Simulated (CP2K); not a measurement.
# C2H6BFN (SMILES [CH2]N(C)BF) at PM3

What is the vertical ionisation energy of C2H6BFN at PM3? 

The calculation is run with CP2K 2026.2.

4 further runs of the same task are left out: 1 that didn't finish, 3 set aside as unsound or not needed. Runs told in other sessions of the task aren't counted.

**1. The structure to begin with**

The species is C2H6BFN (11 atoms), meant as a doublet with charge 0. SMILES: `[CH2]N(C)BF`. The coordinates come from a PBE0-D4/def2-TZVP relaxation. This is one conformer, not always the lowest.

Bond lengths: C1–N2 1.375 Å, N2–C3 1.453 Å, N2–B4 1.409 Å, B4–F5 1.337 Å, C1–H6 1.078 Å, C1–H7 1.079 Å, C3–H8 1.088 Å, C3–H9 1.093 Å, C3–H10 1.093 Å, B4–H11 1.194 Å. Some angles: C1–N2–C3 116.2°, C1–N2–B4 122.1°, C3–N2–B4 121.7°, N2–B4–F5 119.5°, N2–C1–H6 118.7°, N2–C1–H7 119.1°, N2–C3–H8 109.9°, N2–C3–H9 110.3°, N2–C3–H10 110.3°, N2–B4–H11 121.0°.

**2. The energy at PM3**

Input file molecule.inp:

```
&GLOBAL
    PROJECT_NAME molecule
    RUN_TYPE ENERGY
    PRINT_LEVEL MEDIUM
&END GLOBAL

&FORCE_EVAL
    METHOD QS
    &DFT
        MULTIPLICITY 2
        UKS T
        # Quickstep
        &QS
            METHOD PM3
            EPS_DEFAULT 1.0E-10
            &SE
                &COULOMB
                    CUTOFF [angstrom] 50
                    RC_RANGE [angstrom] 0
                &END COULOMB
                &EXCHANGE
                    CUTOFF [angstrom] 50
                    RC_RANGE [angstrom] 0
                &END EXCHANGE
            &END SE
        &END QS
        &POISSON
            PERIODIC NONE
            POISSON_SOLVER ANALYTIC
        &END POISSON
        # self-consistent field
        &SCF
            SCF_GUESS ATOMIC
            EPS_SCF 1.0E-06
            MAX_SCF 150
            &DIAGONALIZATION
                ALGORITHM STANDARD
            &END DIAGONALIZATION
            &MIXING
                METHOD DIRECT_P_MIXING
                ALPHA 0.4
            &END MIXING
        &END SCF
        &PRINT
            &MOMENTS
                PERIODIC F
                REFERENCE COM
                MAX_MOMENT 1
            &END MOMENTS
            &MO ON
                ENERGIES T
                OCCUPATION_NUMBERS T
                NDIGITS 6
                &EACH
                    QS_SCF 0
                &END EACH
                ADD_LAST NUMERIC
            &END MO
            &HIRSHFELD OFF
            &END HIRSHFELD
        &END PRINT
    &END DFT
    # structure
    &SUBSYS
        # vacuum box
        &CELL
            ABC 13.2 13.7 14.2
            PERIODIC NONE
        &END CELL
        &COORD
            C      7.430550     6.720000     8.460600
            N      6.859850     6.707700     7.209400
            C      5.811450     7.685600     6.973100
            B      7.264250     5.800400     6.209700
            F      6.673650     5.835200     5.010400
            H      8.213050     6.011600     8.680600
            H      7.082450     7.435000     9.189600
            H      5.433850     7.584500     5.958200
            H      4.986950     7.534700     7.675000
            H      6.200350     8.698500     7.107600
            H      8.127550     5.001500     6.416200
        &END COORD
    &END SUBSYS
&END FORCE_EVAL
```

Started as:

```console
$ OMP_NUM_THREADS=1 cp2k.psmp -i molecule.inp > molecule.out 2>&1
```

Output:

```text
CP2K| version string:                                       CP2K version 2026.2
[...]
 GLOBAL| Method name                                                        CP2K
[...]
 GLOBAL| Run type                                                         ENERGY
[...]
                             - Atoms:                                         11
[...]
                             - Spherical basis functions:                     26
[...]
 Number of electrons:                                                         15
[...]
     1 P_Mix/Diag. 0.40E+00    0.0     0.39251146       -29.5167273617 -2.95E+01
[...]
    20 DIIS/Diag.  0.11E-06    0.0     0.00000027       -36.4369813666 -2.57E-12
  *** SCF run converged in    20 steps ***
  Core-core repulsion energy [eV]:                           2071.90662092601178
  Core Hamiltonian energy [eV]:                             -1605.44368595018727
  Two-electron integral energy [eV]:                        -2915.92724303058867
  Electronic energy [eV]:                                   -3063.40730746548161
  Total energy [eV]:                                         -991.50068653946994
  Atomic reference energy [eV]:                               988.12145788716373
  Heat of formation [kcal/mol]:                               -77.92687014556365
[...]
 SE_DIPOLE| Moment [Debye]          0.55612818      -1.25504958      -1.40173799
 SE_DIPOLE| Derivative [a.u.]       0.00000000       0.00000000       0.00000000
 ENERGY| Total FORCE_EVAL ( QS ) energy [hartree]            -36.436981366553262
[...]
```

Wall time 1.3 s (1 thread of AMD EPYC 7R13 (Zen 3), shared host); peak memory 0.23 GiB.

**3. The singlet cation**

Input file mol.inp:

```
&FORCE_EVAL
 METHOD QS
 &DFT
  CHARGE 1
  # Quickstep
  &QS
   METHOD PM3
   EPS_DEFAULT 1.0E-10
   &SE
    &COULOMB
     CUTOFF [angstrom] 50
     RC_RANGE [angstrom] 0
    &END COULOMB
    &EXCHANGE
     CUTOFF [angstrom] 50
     RC_RANGE [angstrom] 0
    &END EXCHANGE
   &END SE
  &END QS
  &POISSON
   PERIODIC NONE
   POISSON_SOLVER ANALYTIC
  &END POISSON
  &SCF
   SCF_GUESS ATOMIC
   EPS_SCF 1.0E-06
   MAX_SCF 150
   &DIAGONALIZATION
    ALGORITHM STANDARD
   &END DIAGONALIZATION
   &MIXING
    METHOD DIRECT_P_MIXING
    ALPHA 0.4
   &END MIXING
  &END SCF
  &PRINT
   &MOMENTS
    PERIODIC F
    REFERENCE COM
    MAX_MOMENT 1
   &END MOMENTS
   &MO ON
    ENERGIES T
    OCCUPATION_NUMBERS T
    NDIGITS 6
    &EACH
     QS_SCF 0
    &END EACH
    ADD_LAST NUMERIC
   &END MO
   &HIRSHFELD OFF
   &END HIRSHFELD
  &END PRINT
 &END DFT
 # structure
 &SUBSYS
  &CELL
   ABC 13.2 13.7 14.2
   PERIODIC NONE
  &END CELL
  &COORD
   C      7.430550     6.720000     8.460600
   N      6.859850     6.707700     7.209400
   C      5.811450     7.685600     6.973100
   B      7.264250     5.800400     6.209700
   F      6.673650     5.835200     5.010400
   H      8.213050     6.011600     8.680600
   H      7.082450     7.435000     9.189600
   H      5.433850     7.584500     5.958200
   H      4.986950     7.534700     7.675000
   H      6.200350     8.698500     7.107600
   H      8.127550     5.001500     6.416200
  &END COORD
 &END SUBSYS
&END FORCE_EVAL

&GLOBAL
 PROJECT mol
 RUN_TYPE ENERGY
 PRINT_LEVEL MEDIUM
&END GLOBAL
```

Started as:

```console
$ OMP_NUM_THREADS=1 cp2k.psmp -i mol.inp -o mol.out
```

Output:

```text
CP2K| version string:                                       CP2K version 2026.2
[...]
 GLOBAL| Method name                                                        CP2K
[...]
 GLOBAL| Run type                                                         ENERGY
[...]
                             - Atoms:                                         11
[...]
                             - Spherical basis functions:                     26
[...]
 Number of electrons:                                                         28
[...]
     1 P_Mix/Diag. 0.40E+00    0.0     0.78467045       -29.1025869175 -2.91E+01
[...]
    16 DIIS/Diag.  0.80E-07    0.0     0.00000016       -36.1477035281 -1.09E-11
  *** SCF run converged in    16 steps ***
  Core-core repulsion energy [eV]:                           2071.90662092601178
  Core Hamiltonian energy [eV]:                             -1574.19607869772562
  Two-electron integral energy [eV]:                        -2962.67915693019904
  Electronic energy [eV]:                                   -3055.53565716282492
  Total energy [eV]:                                         -983.62903623681348
  Atomic reference energy [eV]:                               988.12145788716373
  Heat of formation [kcal/mol]:                               103.59771255698656
[...]
 SE_DIPOLE| Moment [Debye]         -1.13194566      -1.32302588      -5.16695635
 SE_DIPOLE| Derivative [a.u.]       0.00000000       0.00000000       0.00000000
 ENERGY| Total FORCE_EVAL ( QS ) energy [hartree]            -36.147703528125362
[...]
```

Wall time 1.2 s (1 thread of AMD EPYC 7R13 (Zen 3), shared host); peak memory 0.24 GiB.

**4. Outcome**

At PM3:

| quantity | value |
| --- | --- |
| doublet C2H6BFN: total energy | -36.43698 Eh |
| doublet C2H6BFN: dipole moment | 1.96 D |
| doublet C2H6BFN: HOMO energy (highest over α and β) | -8.29 eV |
| doublet C2H6BFN: heat of formation | -77.9 kcal/mol |
| singlet cation: total energy | -36.14770 Eh |
| singlet cation: HOMO energy | -17.59 eV |
| singlet cation: heat of formation | 103.6 kcal/mol |
| vertical ionisation energy (to the singlet cation) | 7.872 eV |

What this shows: Removing an electron at fixed nuclei costs 7.87 eV (182 kcal/mol). Only the singlet of the ionised species was computed; a triplet could lie lower.
